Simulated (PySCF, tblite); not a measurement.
**C₃H₈Ge₂OS: geometry, infrared bands and NMR shifts**

Wanted: the infrared bands and NMR shifts of C₃H₈Ge₂OS (`C=C([S][GeH3])[C](=O)[GeH3]`), by calculation.

Computed with tblite 0.8.0 and PySCF 2.14.0, with density-fitted response routines of our own, on a single molecule in the gas phase. Atoms count from 0, in the outputs and in this text.

### Step 1. The molecule as given

15 atoms, charge 0, multiplicity 1; geometry from: force field or distance geometry start.

Bonds of the start (Å): C0–C1 1.34, C1–S2 1.80, S2–Ge3 2.19, C1–C4 1.47, C4–O5 1.26, C4–Ge6 1.93, C0–H7 1.06, C0–H8 1.08, Ge3–H9 1.57, Ge3–H10 1.54, Ge3–H11 1.53, Ge6–H12 1.55, Ge6–H13 1.55, Ge6–H14 1.56.

### Step 2. Geometry optimisation with GFN2-xTB

What the job is given:

```
{"job": {"kind": "relax", "xc": "GFN2-xTB", "basis": "xTB"}, "charge": 0, "multiplicity": 1}
C      0.369900    -1.484800    -1.031700
C     -0.271700    -0.563100    -0.307800
S      0.640300     0.844900     0.350100
Ge     2.754600     0.874400    -0.207300
C     -1.699900    -0.704300     0.000900
O     -2.382800    -1.675300    -0.435300
Ge    -2.467900     0.705500     1.064600
H     -0.157500    -2.325000    -1.415800
H      1.424300    -1.393800    -1.250200
H      3.387000    -0.466600     0.323300
H      3.433300     2.053700     0.523400
H      3.018700     0.969000    -1.712200
H     -3.369800     1.572400     0.156300
H     -1.385800     1.587200     1.727400
H     -3.297100     0.013800     2.192200
```

On the command line:

```
OMP_NUM_THREADS=1 python probes_run.py task.json out
```

This one command runs all jobs of the session in turn.

The program printed:

```text
step      E/eV     max force
  0    -587.80813    3.517
  1    -587.95948    3.528
  2    -588.07104    0.571
  3    -588.12574    0.807
  4    -588.15765    0.775
  5    -588.18400    0.540
  6    -588.22108    0.456
  7    -588.24127    0.430
  8    -588.25658    0.342
  9    -588.27082    0.403
 10    -588.28262    0.318
 11    -588.29198    0.278
 12    -588.29870    0.178
 13    -588.30270    0.165
 14    -588.30529    0.135
 15    -588.30763    0.152
 16    -588.31014    0.128
 17    -588.31269    0.178
 18    -588.31488    0.178
 19    -588.31660    0.117
 20    -588.31809    0.105
 21    -588.31956    0.131
 22    -588.32119    0.121
 23    -588.32296    0.142
 24    -588.32450    0.123
 25    -588.32551    0.082
 26    -588.32611    0.072
 27    -588.32662    0.078
 28    -588.32732    0.091
 29    -588.32830    0.082
 30    -588.32950    0.101
 31    -588.33078    0.098
 32    -588.33205    0.102
 33    -588.33329    0.101
 34    -588.33444    0.085
 35    -588.33540    0.072
 36    -588.33613    0.059
 37    -588.33669    0.058
 38    -588.33717    0.059
 39    -588.33758    0.059
 40    -588.33793    0.041
 41    -588.33824    0.050
 42    -588.33856    0.072
 43    -588.33889    0.071
 44    -588.33923    0.046
 45    -588.33954    0.045
 46    -588.33986    0.046
 47    -588.34031    0.073
 48    -588.34108    0.102
 49    -588.34242    0.141
 50    -588.34425    0.154
 51    -588.34620    0.146
 52    -588.34786    0.136
 53    -588.34922    0.124
 54    -588.35124    0.127
 55    -588.35408    0.146
 56    -588.35661    0.214
 57    -588.35832    0.228
 58    -588.36179    0.169
 59    -588.36486    0.150
 60    -588.37250    0.239
 61    -588.37862    0.269
 62    -588.38362    0.229
 63    -588.38721    0.128
 64    -588.39073    0.117
 65    -588.39292    0.145
 66    -588.39578    0.169
 67    -588.39786    0.098
 68    -588.39933    0.085
 69    -588.40017    0.061
 70    -588.40066    0.049
 71    -588.40106    0.052
 72    -588.40136    0.047
 73    -588.40161    0.041
 74    -588.40190    0.045
 75    -588.40224    0.040
 76    -588.40256    0.040
 77    -588.40277    0.031
 78    -588.40287    0.030
 79    -588.40295    0.031
 80    -588.40305    0.029
 81    -588.40319    0.035
 82    -588.40338    0.037
 83    -588.40357    0.036
 84    -588.40371    0.031
 85    -588.40380    0.026
 86    -588.40388    0.022
 87    -588.40396    0.022
 88    -588.40405    0.024
 89    -588.40416    0.030
 90    -588.40425    0.029
 91    -588.40432    0.025
 92    -588.40440    0.020
 93    -588.40450    0.032
 94    -588.40459    0.035
 95    -588.40466    0.023
 96    -588.40471    0.024
 97    -588.40477    0.022
 98    -588.40484    0.030
 99    -588.40491    0.028
100    -588.40495    0.016
101    -588.40497    0.012
102    -588.40498    0.012
103    -588.40500    0.019
104    -588.40503    0.026
105    -588.40508    0.023
106    -588.40511    0.009
```

Hardware: 1 thread of Arm Neoverse V2, shared host.

Relaxation path: (not every step is listed)

```
step  energy from step 0 (eV)  largest force (eV/Å)
   0                   0.0000                3.5171
   1                  -0.1513                3.5278
   2                  -0.2629                0.5708
   3                  -0.3176                0.8067
   4                  -0.3495                0.7748
   5                  -0.3759                0.5400
   6                  -0.4130                0.4565
   7                  -0.4331                0.4304
   8                  -0.4484                0.3420
  17                  -0.5046                0.1779
  26                  -0.5180                0.0716
  35                  -0.5273                0.0719
  44                  -0.5311                0.0462
  53                  -0.5411                0.1245
  62                  -0.5755                0.2287
  71                  -0.5929                0.0519
  80                  -0.5949                0.0295
  89                  -0.5960                0.0297
  98                  -0.5967                0.0302
 101                  -0.5968                0.0122
 102                  -0.5969                0.0117
 103                  -0.5969                0.0194
 104                  -0.5969                0.0260
 105                  -0.5969                0.0226
 106                  -0.5970                0.0092
```

Distances of close pairs at the start and the end, largest changes first:

```
   bond  before (Å)  after (Å)  change (Å)
 Ge3–H9       1.575      1.501      -0.073
 C4–Ge6       1.926      1.998      +0.072
Ge6–H14       1.561      1.494      -0.067
  C4–O5       1.265      1.207      -0.058
Ge6–H12       1.546      1.494      -0.052
Ge6–H13       1.545      1.494      -0.052
Ge3–H10       1.544      1.494      -0.050
  C1–S2       1.802      1.762      -0.040
```

The next job starts from the end point, and lists it.

### Step 3. Infrared spectrum with GFN2-xTB

What the job is given:

```
{"job": {"kind": "ir", "xc": "GFN2-xTB", "basis": "xTB"}, "charge": 0, "multiplicity": 1}
C      0.465694    -1.479566    -1.063888
C     -0.156979    -0.554889    -0.334868
S      0.477896     1.019040     0.139517
Ge     2.641766     0.853903    -0.293671
C     -1.538974    -0.774141     0.155910
O     -2.114143    -1.822469    -0.008497
Ge    -2.439106     0.725409     1.122252
H     -0.049624    -2.401405    -1.281415
H      1.460228    -1.357271    -1.466072
H      3.199468    -0.384153     0.346703
H      3.248177     2.086299     0.294675
H      2.904406     0.809997    -1.773051
H     -2.512213     1.978170     0.312151
H     -1.765116     1.055968     2.413505
H     -3.825892     0.253098     1.414836
```

The program printed:

```text
mode    cm-1     km/mol
  1      16.2      0.74
  2      23.9      3.41
  3      89.3      3.23
  4     129.2      0.24
  5     153.0      0.40
  6     184.1      0.04
  7     268.8      7.55
  8     287.1      6.16
  9     305.5      5.37
 10     323.7     15.63
 11     403.2     36.20
 12     413.5     58.27
 13     483.3     49.41
 14     491.0     12.67
 15     523.8     68.50
 16     552.8     69.41
 17     584.0     10.18
 18     668.7     21.76
 19     723.6    681.31
 20     736.5    155.39
 21     781.4    112.81
 22     817.2    103.47
 23     837.6     82.55
 24     839.6    115.23
 25     853.5     54.48
 26     862.0     76.20
 27     973.2     40.89
 28    1131.1     48.72
 29    1359.0     16.00
 30    1602.1    141.72
 31    1705.7    139.95
 32    1930.2     76.34
 33    1989.6     71.31
 34    2005.7    403.52
 35    2066.4    284.78
 36    2079.2    392.04
 37    2086.2    534.60
 38    3057.2     20.15
 39    3109.3      4.68
```

Which atoms move in the most intense modes:

```
cm⁻¹  km/mol                                   atoms
 724   681.3   H10 19 %, H9 18 %, H11 15 %, H14 13 %
 736   155.4  H10 16 %, H12 16 %, H14 16 %, H13 15 %
1602   141.7                        C1 48 %, C0 42 %
1706   139.9                        C4 56 %, O5 39 %
2006   403.5                       H9 52 %, H11 45 %
2066   284.8                       H10 84 %, H9 10 %
2079   392.0                      H13 51 %, H12 47 %
2086   534.6            H14 71 %, H12 15 %, H13 12 %
```

### Step 4. Nuclear shieldings: PBE0/pcSseg-1

Settings changed since step 3:

```diff
@@ -1,2 +1,2 @@
-{"job": {"kind": "ir", "xc": "GFN2-xTB", "basis": "xTB"}, "charge": 0, "multiplicity": 1}
+{"job": {"kind": "nmr", "xc": "PBE0", "basis": "pcSseg-1"}, "charge": 0, "multiplicity": 1}
 C      0.465694    -1.479566    -1.063888
```

With the program's defaults for keys left out, this is: GIAO PBE0/pcSseg-1 NMR shielding, non-relativistic, gas phase.

The program printed:

```text
coarse grid: 61648 points
cycle   1  E = -4744.9570270821  dE = -4.065e-01  |g| = 1.395e+00  |ddm| = 3.956e+00
cycle   2  E = -4744.3873759114  dE =  5.697e-01  |g| = 2.138e+00  |ddm| = 2.962e+00
cycle   3  E = -4745.0758958398  dE = -6.885e-01  |g| = 6.188e-01  |ddm| = 2.711e+00
cycle   4  E = -4745.1454024242  dE = -6.951e-02  |g| = 1.017e-01  |ddm| = 5.713e-01
cycle   5  E = -4745.1464631639  dE = -1.061e-03  |g| = 3.538e-02  |ddm| = 1.139e-01
cycle   6  E = -4745.1467066291  dE = -2.435e-04  |g| = 1.572e-02  |ddm| = 5.091e-02
cycle   7  E = -4745.1467644927  dE = -5.786e-05  |g| = 3.884e-03  |ddm| = 1.613e-02
cycle   8  E = -4745.1467680447  dE = -3.552e-06  |g| = 1.314e-03  |ddm| = 5.393e-03
final grid: 125632 points
cycle   9  E = -4745.1467640649  dE =  7.502e-07  |g| = 2.310e-03  |ddm| = 4.856e-03
cycle  10  E = -4745.1467607870  dE =  3.278e-06  |g| = 4.583e-03  |ddm| = 7.014e-03
cycle  11  E = -4745.1467652096  dE = -4.423e-06  |g| = 4.869e-04  |ddm| = 4.559e-03
cycle  12  E = -4745.1467652654  dE = -5.577e-08  |g| = 3.536e-05  |ddm| = 5.478e-04
cycle  13  E = -4745.1467652656  dE = -2.601e-10  |g| = 1.080e-05  |ddm| = 5.358e-05
converged SCF energy = -4745.1467652656

GIAO shielding tensors (ppm)
atom      isotropic    diamagn.    paramagn.     s11        s22        s33       span
  0 C       65.819     254.496    -188.677    -27.993     53.517    171.933    199.926
  1 C       35.062     265.427    -230.365    -65.511     52.493    118.205    183.716
  2 S      597.937    1060.101    -462.164    417.775    525.678    850.359    432.584
  3 Ge    1510.580    2757.112   -1246.533   1389.383   1493.795   1648.561    259.178
  4 C      -39.349     247.648    -286.997   -129.442    -60.902     72.296    201.738
  5 O     -461.283     400.912    -862.195  -1273.892   -431.224    321.268   1595.160
  6 Ge    1603.214    2754.736   -1151.522   1485.995   1638.363   1685.283    199.289
  7 H       25.194      31.639      -6.446     22.411     23.513     29.657      7.246
  8 H       26.616      32.761      -6.145     23.282     24.328     32.239      8.957
  9 H       27.234      29.501      -2.267     20.457     22.440     38.804     18.347
 10 H       27.189      28.659      -1.470     20.089     22.219     39.258     19.169
 11 H       27.044      29.382      -2.338     20.154     21.939     39.039     18.885
 12 H       27.122      28.476      -1.354     19.618     24.970     36.777     17.158
 13 H       27.139      28.480      -1.341     19.607     24.962     36.849     17.243
 14 H       28.206      28.192       0.014     21.446     22.872     40.300     18.855
```

It took 53 s on 1 thread of Arm Neoverse V2, shared host; peak memory 0.98 GiB.

Shifts follow as δ = σ(reference) − σ, with reference shieldings (ppm) from runs at the same level and on the same kind of geometry: 1H TMS 31.72, 13C TMS 186.9, 17O H2O 336.1, 33S CS2 504, 73Ge GeMe4 1331. The references are single molecules in the gas phase, so shifts against H2O, NH3, PH3, H3PO4 or CFCl3 are not on the usual liquid scales and can be off by tens of ppm. Atoms listed in one row are averaged.

```
        atoms                               environment  σ (ppm)  δ (ppm)
           C4                           carbonyl carbon    -39.3    226.3
           C1                α carbon of a C=C–C=O unit     35.1    151.9
           C0                β carbon of a C=C–C=O unit     65.8    121.1
           H7  hydrogen on a β carbon of a C=C–C=O unit    25.19     6.52
           H8  hydrogen on a β carbon of a C=C–C=O unit    26.62     5.10
 H9, H10, H11       hydrogen on a germanium bonded to S    27.16     4.56
H12, H13, H14       hydrogen on a germanium bonded to C    27.49     4.23
           S2                    sulfur bonded to C, Ge      598      -94
          Ge3                germanium bonded to S, 3 H     1511     -180
          Ge6                germanium bonded to C, 3 H     1603     -272
           O5                           carbonyl oxygen   -461.3    797.4
```

Charges from the same density, by scheme (e):

```
atoms  Mulliken    IAO  Hirshfeld  ESP fit
   C0      0.00  -0.29      -0.09    -0.24
   C1     -0.42  -0.15      -0.04    -0.15
   S2     -0.14  -0.08      -0.04    -0.21
  Ge3      0.16   0.44       0.30     0.27
   C4      0.09   0.17       0.08     0.47
   O5     -0.33  -0.37      -0.20    -0.42
  Ge6      0.26   0.39       0.26     0.20
```

Mayer bond orders: C0–C1 1.84, C1–S2 1.03, S2–Ge3 0.93, C1–C4 0.88, C4–O5 1.96, C4–Ge6 0.79.

### Step 5. Results

| quantity | value |
| --- | --- |
| strongest single infrared mode (GFN2-xTB) | 724 cm⁻¹, 681 km/mol |
| zero-point energy (GFN2-xTB) | 53.5 kcal/mol |
| 13C shifts against TMS (PBE0/pcSseg-1) | 226.3, 151.9, 121.1 ppm |
| 1H shifts against TMS (PBE0/pcSseg-1, means over atoms taken as alike) | 6.52, 5.10, 4.56, 4.23 ppm |
| 33S shifts against CS2 (PBE0/pcSseg-1) | -94 ppm |
| 73Ge shifts against GeMe4 (PBE0/pcSseg-1) | -180, -272 ppm |
| 17O shifts against H2O (PBE0/pcSseg-1) | 797.4 ppm |

In words: The optimisation took 106 steps and gained 0.597 eV; among the close pairs (by a distance rule), Ge3–H9 changed most, from 1.575 to 1.501 Å. All 39 modes are real, so the xTB geometry is a minimum. The strongest single mode, at 724 cm⁻¹, is spread over several atoms, H10, H9, H11, H14 among them. GFN2-xTB is a fitted tight-binding method: band positions and strengths are rough. Its intensities can rank the bands wrongly. At PBE0/pcSseg-1: The widest tensor belongs to O5: span 1595 ppm, with a paramagnetic part of -862 ppm. Spin-orbit coupling is left out, which matters for shieldings and couplings at and beside the heavy atoms.
